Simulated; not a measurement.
# RbAl3: which structure is lowest

Aim: relax 2 candidate structures of RbAl3 by the same steps and rank them by energy.

Program: an electronic-structure code. Level of theory: DFT PBE, scalar-relativistic, plane waves, PAW. These are calculated values, not measurements.

1 further run of the same task is left out (it didn't finish).

## (1) The system as given

Symmetry: Fm-3m, No. 225, cubic system. Conventional cell: a = 7.329 Å, b = 7.329 Å, c = 7.329 Å, α = 90.00°, β = 90.00°, γ = 90.00°. Around Rb (site symmetry m-3m) lie 8 Al at 3.17 Å. Around Al (site symmetry m-3m) lie 8 Al at 3.17 Å. Al (site symmetry -43m) has 4 Rb at 3.17 Å and 4 Al at 3.17 Å as nearest neighbours.

Coordinates:

```cif
data_structure
_symmetry_space_group_name_H-M 'Fm-3m'
_symmetry_Int_Tables_number 225
_cell_length_a 7.3289
_cell_length_b 7.3289
_cell_length_c 7.3289
_cell_angle_alpha 90.000
_cell_angle_beta 90.000
_cell_angle_gamma 90.000
_cell_volume 393.66
loop_
_atom_site_label
_atom_site_type_symbol
_atom_site_symmetry_multiplicity
_atom_site_Wyckoff_symbol
_atom_site_fract_x
_atom_site_fract_y
_atom_site_fract_z
_atom_site_occupancy
Rb1 Rb 4 a 0.00000 0.00000 0.00000 1
Al1 Al 4 b 0.50000 0.00000 0.00000 1
Al2 Al 8 c 0.25000 0.75000 0.75000 1
```

This is candidate A: BiF3 (D0_3) type (Fm-3m, No. 225).

## (2) A first look at the start (candidate A)

File input.yaml:

```yaml
crystal:
  lattice:
    - [0.0, 3.6644583485, 3.6644583485]
    - [3.6644583485, 0.0, 3.6644583485]
    - [3.6644583485, 3.6644583485, 0.0]
  atoms:
    - { symbol: Rb, position: [0.0, 0.0, 0.0] }
    - { symbol: Al, position: [0.5, 0.5, 0.5] }
    - { symbol: Al, position: [0.25, 0.25, 0.25] }
    - { symbol: Al, position: [0.75, 0.75, 0.75] }
basis:
  ecutwfc: 420
kpoints:
  mp_grid: { grid: [4, 4, 4] }
hamiltonian:
  xc: pbe
scf:
  occupations: { method: gaussian, width: 0.1 }
  lower_state_search: "off"
output:
  forces: true
  stress: true
  eigenvalues: true
```

Started as:

```sh
$ dft run input.yaml --threads 1 --pin off --max-ram 2560MiB --backend cpu --events-out ev --progress --plain --runs-dir out
```

Output (excerpt; [...] marks lines left out):

```text
[...]
SCF converged after 6 iterations
Free energy (F): -4877.834816 eV
[...]
E sigma→0 (E₀):  -4877.828205 eV
Entropy (-TS):   -0.013222 eV (-3.306 meV/atom)
Fermi energy:    6.261833 eV
[...]
--- Forces (eV/Å), atoms counted from 1 ---
  atom   1  Rb    -0.00000000     0.00000000    -0.00000000
  atom   2  Al     0.00000000    -0.00000000    -0.00000000
  atom   3  Al    -0.00000000     0.00000000     0.00000000
  atom   4  Al    -0.00000000     0.00000000     0.00000000
[...]
--- Stress (GPa, compression-positive) ---
       -0.323937      -0.000000       0.000000
        0.000000      -0.323937      -0.000000
        0.000000      -0.000000      -0.323937
  P = ⅓ Tr σ = -0.3239 GPa (-3.239 kbar)
--- Band table (eV; the first three rows and the last of 8) ---
  k-point 0: bands = ["-21.1223", "-5.4332", "-5.4332", "-5.4332", "-1.7414", "4.3715", "5.1321", "5.1321", "5.1321", "6.4274", "6.4274", "6.4274", "6.4488", "8.5788", "8.5788", "11.0029", "11.0029"]
[...]
```

It took 1.4 s on 1 thread of Arm Neoverse V1, shared host; peak memory 0.3 GiB.

From the probe: pressure -0.3 GPa, largest force 0.00 eV/Å, gap on this mesh none (metal). The gap decides the next run's mesh: 12×12×12 points.

## (3) Relaxing cell and atoms (candidate A)

Changes to input.yaml since step 2:

```diff
@@ -13,3 +13,3 @@
 kpoints:
-  mp_grid: { grid: [4, 4, 4] }
+  mp_grid: { grid: [12, 12, 12] }
 hamiltonian:
@@ -18,3 +18,2 @@
   occupations: { method: gaussian, width: 0.1 }
-  lower_state_search: "off"
 output:
@@ -23 +22,6 @@
   eigenvalues: true
+relax:
+  adjacent_minimum: "off"
+  f_tol: 0.01
+  max_steps: 80
+  cell: { stress_tol: 0.05 }
```

Started as:

```sh
$ dft run input.yaml --threads 1 --pin off --max-ram 2560MiB --backend cpu --events-out ev --progress --plain --runs-dir out
```

Output:

```text
Warning: RAYON_NUM_THREADS=1 ignored (pool sized by the plan → 1); use --threads N
Engine: dft, aarch64-unknown-linux-gnu
Pseudopotentials: kind: paw
Pseudopotential: Rb, paw, valence charge 9, recommended cutoff 420 eV (normal), Rb.paw
Pseudopotential: Al, paw, valence charge 3, recommended cutoff 420 eV (normal), Al.paw
Functional definition: PBE
  parameter kappa = 0.804
  parameter beta = 0.06672455060314922
  exchange = pbe_x(kappa = kappa, mu = beta*pi^2/3)
  correlation = pbe_c(beta = beta)
Crystal: 4 atoms, lattice volume = 98.415 Å³
Basis set: ecut = 420 eV, 1917 PW (Γ), exchange–correlation on 72×72×72 points (8 copies of the dense FFT grid, shifted against one another)
Bands: 13, of which v1, the nominal top of the filled ones, is band 9 counted from 1 (8 counted from 0)
Symmetry: 48 space group operations
Space group: Fm-3m (ITA 225), of the structure as read, at distance tolerance 4.6e-5 Å
k-points: 72 of 1728
Non-local potential: Rb, projectors of the file, l = 0: 3, l = 1: 2, l = 2: 2
Non-local potential: Al, projectors of the file, l = 0: 2, l = 1: 2, l = 2: 1
PAW form: soft (Blöchl's): semilocal exchange-correlation on the pseudo side does not see the compensation charge
PAW one-centre angular grid: Rb, 110 points (default); XC on 64 Gauss nodes
PAW one-centre angular grid: Al, 110 points (default); XC on 64 Gauss nodes
Initial density: superposition of atomic densities (neutral atoms: chi_scale 0, normalization atom), corrected by the library's trained network
Initial wavefunctions: pseudopotential atomic-orbital guess
Functional: x = pbe(κ = 0.804, μ = 0.2195149727645171), c = pbe(β = 0.06672455060314922)
SCF iter   1: F=—  HF=-4877.712509 eV  |F-HF|=—  |Δ(HF+E_count)|=         —  Δρ=5.56e-4  dr2=2.87e-4  ethr=1.77e-3  ⟨swp⟩=6.4  Hψ=6357  notcnv=0
preconditioner: auto → Kerker (q_TF=auto, 2.056 Å⁻¹)  [metal: Δε(μ)=0.032 eV  Ē_g=8.231 eV  σ=0.100 eV  W_gap=0.18  n_scr=14 (ndim 8)  ℏωp=15.0 eV  f_vac=0.000  D(μ)=1.26/eV (n_scr^D=8)]
SCF iter   2: F=—  HF=-4877.712271 eV  |F-HF|=—  |Δ(HF+E_count)|=   2.38e-4  Δρ=2.82e-4  dr2=7.54e-5  ethr=1.59e-6  ⟨swp⟩=3.5  Hψ=2731  notcnv=0
SCF iter   3: F=—  HF=-4877.712374 eV  |F-HF|=—  |Δ(HF+E_count)|=   1.03e-4  Δρ=9.30e-5  dr2=9.31e-6  ethr=4.19e-7  ⟨swp⟩=2.0  Hψ=1468  notcnv=0
SCF iter   4: F=—  HF=-4877.712374 eV  |F-HF|=—  |Δ(HF+E_count)|=   2.14e-7  Δρ=4.75e-5  dr2=1.82e-6  ethr=5.17e-8  ⟨swp⟩=2.0  Hψ=1523  notcnv=0
iter 5 did not close the SCF: its close was put off for the readings that it lacked (scf_convergence_deferred on its scf_iter line)
SCF iter   5: F=-4877.712373 eV  HF=-4877.712373 eV  |F-HF|=1.77e-9  |Δ(HF+E_count)|=   5.80e-7  Δρ=4.23e-6  dr2=2.53e-8  ethr=1.01e-8  ⟨swp⟩=2.8  Hψ=1561  notcnv=0
SCF iter   6: F=-4877.712373 eV  HF=-4877.712373 eV  |F-HF|=7.33e-10  |Δ(HF+E_count)|=   5.86e-9  Δρ=1.18e-6  dr2=1.76e-9  ethr=1.41e-10  ⟨swp⟩=2.9  Hψ=3925  notcnv=0
SCF 1 converged in 6 iterations: F = -4877.712373 eV  dr2 = 1.76e-9
relax step   1: F+E_penalty+E_count = -4877.71237319 eV  Δ(F+E_penalty+E_count) = +0.000e0 eV  max|allowed force component| = 1.619e-17 eV/Å  Δτ_max = 0.0000 Å  P = -0.704 GPa  Ω = 98.415 Å³  (6 SCF iters, dr2 threshold 1.00e-7 eV, accepted)
Crystal: 4 atoms, lattice volume = 96.726 Å³
Initial density: handed on by an earlier stage of this run
Initial wavefunctions: those handed on with the density
iter 1 solved again at ethr=9.92e-7 eV; its pass at ethr=3.10e-3 eV (dr2=1.79e-4 eV) is discarded
SCF iter   1: F=—  HF=-4877.717658 eV  |F-HF|=—  |Δ(HF+E_count)|=         —  Δρ=3.83e-4  dr2=2.29e-4  ethr=9.92e-7  ⟨swp⟩=3.1  Hψ=7166  notcnv=0
preconditioner: auto → Kerker (q_TF=auto, 2.061 Å⁻¹)  [metal: Δε(μ)=0.021 eV  Ē_g=8.279 eV  σ=0.100 eV  W_gap=0.12  n_scr=14 (ndim 8)  ℏωp=15.1 eV  f_vac=0.000  D(μ)=1.27/eV (n_scr^D=8)]
SCF iter   2: F=—  HF=-4877.717637 eV  |F-HF|=—  |Δ(HF+E_count)|=   2.16e-5  Δρ=2.40e-4  dr2=9.59e-5  ethr=9.92e-7  ⟨swp⟩=1.0  Hψ=947  notcnv=0
SCF iter   3: F=—  HF=-4877.717600 eV  |F-HF|=—  |Δ(HF+E_count)|=   3.66e-5  Δρ=5.35e-5  dr2=3.19e-6  ethr=5.33e-7  ⟨swp⟩=2.9  Hψ=1727  notcnv=0
SCF iter   4: F=-4877.717599 eV  HF=-4877.717599 eV  |F-HF|=2.73e-8  |Δ(HF+E_count)|=   7.76e-7  Δρ=6.76e-6  dr2=7.50e-8  ethr=2.22e-9  ⟨swp⟩=7.0  Hψ=5627  notcnv=0
SCF 2 converged in 4 iterations: F = -4877.717599 eV  dr2 = 7.50e-8
relax step   2: F+E_penalty+E_count = -4877.71759923 eV  Δ(F+E_penalty+E_count) = -5.226e-3 eV  max|allowed force component| = 6.245e-17 eV/Å  Δτ_max = 0.0000 Å  P = -0.238 GPa  Ω = 96.726 Å³  energy of the carried Pulay correction = +2.221e-4 eV  (4 SCF iters, dr2 threshold 4.00e-7 eV, accepted)
Crystal: 4 atoms, lattice volume = 95.888 Å³
Basis set: ecut = 420 eV, 1893 PW (Γ), exchange–correlation on 72×72×72 points (8 copies of the dense FFT grid, shifted against one another)
iter 1 solved again at ethr=2.71e-7 eV; its pass at ethr=3.10e-3 eV (dr2=4.88e-5 eV) is discarded
SCF iter   1: F=—  HF=-4877.718297 eV  |F-HF|=—  |Δ(HF+E_count)|=         —  Δρ=1.98e-4  dr2=6.26e-5  ethr=2.71e-7  ⟨swp⟩=2.9  Hψ=6922  notcnv=0
preconditioner: auto → Kerker (q_TF=auto, 2.064 Å⁻¹)  [metal: Δε(μ)=0.016 eV  Ē_g=8.305 eV  σ=0.100 eV  W_gap=0.09  n_scr=14 (ndim 8)  ℏωp=15.2 eV  f_vac=0.000  D(μ)=1.27/eV (n_scr^D=8)]
SCF iter   2: F=—  HF=-4877.718314 eV  |F-HF|=—  |Δ(HF+E_count)|=   1.69e-5  Δρ=1.23e-4  dr2=2.61e-5  ethr=2.71e-7  ⟨swp⟩=1.1  Hψ=977  notcnv=0
SCF iter   3: F=—  HF=-4877.718304 eV  |F-HF|=—  |Δ(HF+E_count)|=   1.01e-5  Δρ=2.82e-5  dr2=9.36e-7  ethr=1.45e-7  ⟨swp⟩=2.9  Hψ=1719  notcnv=0
SCF iter   4: F=-4877.718304 eV  HF=-4877.718304 eV  |F-HF|=5.69e-9  |Δ(HF+E_count)|=   2.32e-7  Δρ=3.41e-6  dr2=1.84e-8  ethr=7.84e-10  ⟨swp⟩=6.7  Hψ=5397  notcnv=0
SCF 3 converged in 4 iterations: F = -4877.718304 eV  dr2 = 1.84e-8
relax step   3: F+E_penalty+E_count = -4877.71830377 eV  Δ(F+E_penalty+E_count) = -7.045e-4 eV  max|allowed force component| = 4.568e-17 eV/Å  Δτ_max = 0.0000 Å  P = +0.013 GPa  Ω = 95.888 Å³  energy of the carried Pulay correction = +3.337e-4 eV  (4 SCF iters, dr2 threshold 1.41e-7 eV, accepted)
Initial wavefunctions: pseudopotential atomic-orbital guess (no wavefunctions were taken with the density)
iter 1 solved again at ethr=9.12e-8 eV; its pass at ethr=3.10e-3 eV (dr2=1.64e-5 eV) is discarded
SCF iter   1: F=—  HF=-4877.717971 eV  |F-HF|=—  |Δ(HF+E_count)|=         —  Δρ=1.12e-5  dr2=2.34e-8  ethr=9.12e-8  ⟨swp⟩=3.8  Hψ=9680  notcnv=0
preconditioner: auto → Kerker (q_TF=auto, 2.064 Å⁻¹)  [metal: Δε(μ)=0.017 eV  Ē_g=8.309 eV  σ=0.100 eV  W_gap=0.10  n_scr=14 (ndim 8)  ℏωp=15.2 eV  f_vac=0.000  D(μ)=1.27/eV (n_scr^D=8)]
SCF iter   2: F=—  HF=-4877.718006 eV  |F-HF|=—  |Δ(HF+E_count)|=   3.46e-5  Δρ=6.07e-6  dr2=1.15e-8  ethr=1.30e-10  ⟨swp⟩=2.9  Hψ=1830  notcnv=0
SCF iter   3: F=—  HF=-4877.718006 eV  |F-HF|=—  |Δ(HF+E_count)|=   6.49e-8  Δρ=7.21e-7  dr2=1.09e-9  ethr=6.39e-11  ⟨swp⟩=2.4  Hψ=1443  notcnv=0
SCF iter   4: F=—  HF=-4877.718006 eV  |F-HF|=—  |Δ(HF+E_count)|=  3.67e-10  Δρ=2.86e-7  dr2=6.23e-11  ethr=6.04e-12  ⟨swp⟩=2.2  Hψ=1461  notcnv=0
SCF iter   5: F=-4877.718006 eV  HF=-4877.718006 eV  |F-HF|=0.00e0  |Δ(HF+E_count)|=  6.55e-11  Δρ=7.66e-8  dr2=3.86e-12  ethr=1.00e-12  ⟨swp⟩=5.6  Hψ=4140  notcnv=0
SCF 4 converged in 5 iterations: F = -4877.718006 eV  dr2 = 3.86e-12
relax step   4: F+E_penalty+E_count = -4877.71800616 eV  Δ(F+E_penalty+E_count) = +2.976e-4 eV  max|allowed force component| = 4.799e-17 eV/Å  Δτ_max = 0.0000 Å  P = +0.008 GPa  Ω = 95.888 Å³  stress off target by 7.71e-3 GPa  SCF on the basis re-selected at this cell (its energy is not comparable with the rows above)  (5 SCF iters)
basis re-selected at this cell: Δ(F+E_penalty+E_count) = +2.976e-4 eV, ΔP = -0.005 GPa vs the last step (what re-selecting the basis moved, of the pressure what is left beyond the Pulay correction that the steps carried, after the strain that the cell walked since its last selection, with what the two solves' SCF thresholds leave and, on support functions, any second-order correction that the steps lacked; it is no measure of the basis error at this ecutwfc). This SCF's stress stands 7.71e-3 GPa from its target on what of the cell is left free (relax.cell.stress_tol is 5.00e-2 GPa) and its largest allowed force component is 4.80e-17 eV/Å (relax.f_tol is 1.00e-2 eV/Å): within both
SCF converged after 5 iterations
Free energy (F): -4877.718006 eV
Harris-Foulkes:  -4877.718006 eV  (|F-HF|=0.00e0)
Internal energy: -4877.711666 eV  (E = F + TS)
E sigma→0 (E₀):  -4877.714836 eV
Entropy (-TS):   -0.006341 eV (-1.585 meV/atom)
Fermi energy:    6.189648 eV
--- Per-component energies (eV) ---
  E_band       = -43.170925
  E_kinetic    = 254.309602
  E_local      = -541.835192  (includes V_loc(G=0)·N_el)
  E_nonlocal   = 205.769406
  E_hartree    = 152.649437
  E_xc         = -246.322204
  E_vxc        = -219.296750  (∫ρ·V_xc dr)
  E_paw        = -4019.421687  (= ΣΔE_a)
  E_vpaw       = -47.416861  (= ΣTr[D̂ρ^β])
  E_aug_tail   = -0.000007  (compensation charges beyond the density's cutoff)
  E_ewald      = -682.861021
  E_smearing   = -0.006341  (= −TS)
  E_closure    = 0.000000  (closes the sum)
  Σ components = -4877.718006   (vs F -4877.718006, Δ=0.00e0)
--- Forces (eV/Å), atoms counted from 1 ---
  atom   1  Rb    -0.00000000     0.00000000     0.00000000
  atom   2  Al     0.00000000    -0.00000000    -0.00000000
  atom   3  Al     0.00000000     0.00000000     0.00000000
  atom   4  Al    -0.00000000    -0.00000000    -0.00000000
  max |Σ_I F_I| component: 1.62e-17 eV/Å
--- Stress (GPa, compression-positive) ---
        0.007706      -0.000000      -0.000000
       -0.000000       0.007706      -0.000000
       -0.000000      -0.000000       0.007706
  P = ⅓ Tr σ = 0.0077 GPa (0.077 kbar)
--- Band table (eV; the first three rows and the last of 72) ---
  k-point 0: bands = ["-20.9082", "-5.2292", "-5.2292", "-5.2292", "-1.6081", "4.6753", "5.3072", "5.3072", "5.3072", "6.6656", "6.6656", "6.6656", "6.8533"]
  k-point 1: bands = ["-20.9077", "-5.2563", "-5.2314", "-5.2314", "-1.5202", "4.1643", "5.2987", "5.2987", "5.5529", "6.2824", "6.6018", "6.6018", "7.7230"]
  k-point 2: bands = ["-20.9064", "-5.3263", "-5.2373", "-5.2373", "-1.2705", "3.4257", "5.1961", "5.2417", "5.2417", "6.5466", "6.5466", "6.8629", "8.8734"]
  k-point 71: bands = ["-20.8987", "-5.4323", "-5.4323", "-5.3348", "1.2235", "1.8003", "1.8003", "3.6484", "6.5033", "6.5033", "8.9634", "9.0093", "9.7507"]
--- Relaxed structure (3 steps of the walk, 3 accepted, 1 SCFs on fresh bases) ---
  F+E_penalty+E_count = -4877.71800616 eV   max|allowed force component| = 4.799e-17 eV/Å   (the final SCF, on the basis selected at the relaxed cell)
  cell:  # Å, volume = 95.8879 Å³
    - [-5.095372032895591e-34, 3.6328265801834094, 3.6328265801834094]
    - [3.6328265801834094, -3.858351049128164e-34, 3.6328265801834094]
    - [3.6328265801834094, 3.6328265801834094, -7.425111472155077e-34]
  atoms:
    - { symbol: Rb, position: [2.070116823789707e-35, -3.192428093546771e-35, -1.5158045503121332e-35] }
    - { symbol: Al, position: [0.5, 0.5, 0.5] }
    - { symbol: Al, position: [0.25, 0.25, 0.25] }
    - { symbol: Al, position: [0.75, 0.75, 0.75] }
```

Wall time 26 s (1 thread of Arm Neoverse V1, shared host); peak memory 0.4 GiB.

The steps of the relaxation:

| step | energy from step 1 (eV/cell) | largest force component (eV/Å) | pressure (GPa) | volume (Å³) |
| --- | --- | --- | --- | --- |
| 1 | 0.0000 | 0.0000 | -0.70 | 98.41 |
| 2 | -0.0052 | 0.0000 | -0.24 | 96.73 |
| 3 | -0.0059 | 0.0000 | 0.01 | 95.89 |
| 4 | -0.0056 | 0.0000 | 0.01 | 95.89 |

Step 1 is the start. Step 4 repeats the geometry before it on a plane-wave basis chosen anew for that cell, so its energy need not be comparable with the rows above.

Lengths and angles in the start's conventional setting:

|  | before | after | change |
| --- | --- | --- | --- |
| a (Å) | 7.329 | 7.266 | -0.9 % |
| b (Å) | 7.329 | 7.266 | -0.9 % |
| c (Å) | 7.329 | 7.266 | -0.9 % |
| volume (Å³/atom) | 24.60 | 23.97 | -2.6 % |
| shortest distance (Å) | 3.174 | 3.146 | -0.9 % |
| space group (0.01 Å) | Fm-3m | Fm-3m | same |

Forces and stress were held to the start's 48 operations: a distortion of lower symmetry was not tested.

## (4) Changing settings: pseudopotentials.kind nc, pseudopotentials.accuracy standard, eigensolver.kind davidson

File input.yaml:

```yaml
crystal:
  lattice:
    - [0.0, 3.6328265802, 3.6328265802]
    - [3.6328265802, 0.0, 3.6328265802]
    - [3.6328265802, 3.6328265802, 0.0]
  atoms:
    - { symbol: Rb, position: [0.0, 0.0, 0.0] }
    - { symbol: Al, position: [0.5, 0.5, 0.5] }
    - { symbol: Al, position: [0.25, 0.25, 0.25] }
    - { symbol: Al, position: [0.75, 0.75, 0.75] }
basis:
  ecutwfc: 420
kpoints:
  mp_grid: { grid: [12, 12, 12] }
hamiltonian:
  xc: pbe
  pseudopotentials: { kind: nc, accuracy: standard }
scf:
  occupations: { method: gaussian, width: 0.1 }
  eigensolver: { kind: davidson }
output:
  forces: true
  eigenvalues: true
  stress: true
```

Started as:

```sh
$ dft run input.yaml --threads 1 --pin off --max-ram 2560MiB --backend cpu --events-out ev --progress --plain --runs-dir out
```

Output (excerpt; [...] marks lines left out):

```text
Warning: basis.ecutwfc = 420 eV is below the records' recommended 630 eV, and the density's cutoff is lower with it unless basis.ecutrho_ratio is high enough to keep the records' density cutoff: compare with a run at a higher cutoff
Warning: RAYON_NUM_THREADS=1 ignored (pool sized by the plan → 1); use --threads N
[...]
Pseudopotentials: kind: nc
Pseudopotential: Rb, nc, valence charge 9, recommended cutoff 630 eV (normal), Rb.nc.paw (PseudoDojo's, or run here from an input of PseudoDojo's; its table is named by hamiltonian.pseudopotentials.accuracy)
[...]
  atom   1  Rb    -0.00000000     0.00000000     0.00000000
  atom   2  Al     0.00000000    -0.00000000    -0.00000000
  atom   3  Al    -0.00000000    -0.00000000     0.00000000
  atom   4  Al     0.00000000    -0.00000000    -0.00000000
[...]
--- Stress (GPa, compression-positive) ---
       -0.060586       0.000000      -0.000000
        0.000000      -0.060586       0.000000
       -0.000000       0.000000      -0.060586
  P = ⅓ Tr σ = -0.0606 GPa (-0.606 kbar)
--- Band table (eV; the first three rows and the last of 72) ---
  k-point 0: bands = ["-20.9029", "-5.2040", "-5.2040", "-5.2040", "-1.5778", "4.7085", "5.3399", "5.3399", "5.3399", "6.7004", "6.7004", "6.7004", "6.8903"]
[...]
```

Wall time 8.4 s (1 thread of Arm Neoverse V1, shared host); peak memory 0.31 GiB.

```csv
run,ending,energy change,pressure (GPa),gap (eV),force (eV/Å),cycles,time
step 3,converged,-,0.0,0.00,0.00,-,26 s
variant,converged,not comparable,-0.1,0.00,0.00,7,8.4 s
```

After a change of potentials the difference of the totals has no physical meaning; pressure, gap, moments and forces, where computed, barely move. The cutoff is under what these potentials recommend, as the log warns, so basis error is mixed in.

## (5) Stability test: the unmoved cell on a coarse mesh (candidate A)

File input.yaml:

```yaml
crystal:
  lattice:
    - [0.0, -3.6328265802, -3.6328265802]
    - [-3.6328265802, 0.0, -3.6328265802]
    - [3.6328265802, 3.6328265802, -7.2656531604]
  atoms:
    - { symbol: Rb, position: [0.5, 0.5, 0.5] }
    - { symbol: Rb, position: [1.0, 1.0, 1.0] }
    - { symbol: Al, position: [0.25, 0.25, 0.25] }
    - { symbol: Al, position: [0.75, 0.75, 0.75] }
    - { symbol: Al, position: [0.625, 0.625, 0.125] }
    - { symbol: Al, position: [0.125, 0.125, 0.625] }
    - { symbol: Al, position: [0.875, 0.875, 0.375] }
    - { symbol: Al, position: [0.375, 0.375, 0.875] }
basis:
  ecutwfc: 420
kpoints:
  mp_grid: { grid: [6, 6, 6] }
hamiltonian:
  xc: pbe
scf:
  occupations: { method: gaussian, width: 0.1 }
output:
  forces: true
  stress: true
  eigenvalues: true
```

Started as:

```sh
$ dft run input.yaml --threads 1 --pin off --max-ram 2560MiB --backend cpu --events-out ev --progress --plain --runs-dir out
```

Output (excerpt; [...] marks lines left out):

```text
Warning: RAYON_NUM_THREADS=1 ignored (pool sized by the plan → 1); use --threads N
[...]
[... 4 set-up lines as earlier in the session ...]
[...]
Crystal: 8 atoms, lattice volume = 191.776 Å³
[...]
  atom   5  Al     0.00934452     0.00934452    -0.00934452
  atom   6  Al     0.00934452     0.00934452    -0.00934452
  atom   7  Al    -0.00934452    -0.00934452     0.00934452
  atom   8  Al    -0.00934452    -0.00934452     0.00934452
[...]
--- Stress (GPa, compression-positive) ---
       -0.057562       0.142424      -0.142424
        0.142424      -0.057562      -0.142424
       -0.142424      -0.142424      -0.057562
  P = ⅓ Tr σ = -0.0576 GPa (-0.576 kbar)
--- Band table (eV; the first three rows and the last of 32) ---
[... band rows left out ...]
[...]
```

It took 9.3 s on 1 thread of Arm Neoverse V1, shared host; peak memory 0.44 GiB.

The cell is 2 times the relaxed one, so that distortions of longer period can show.

(Part 1 of 4 ends here.)
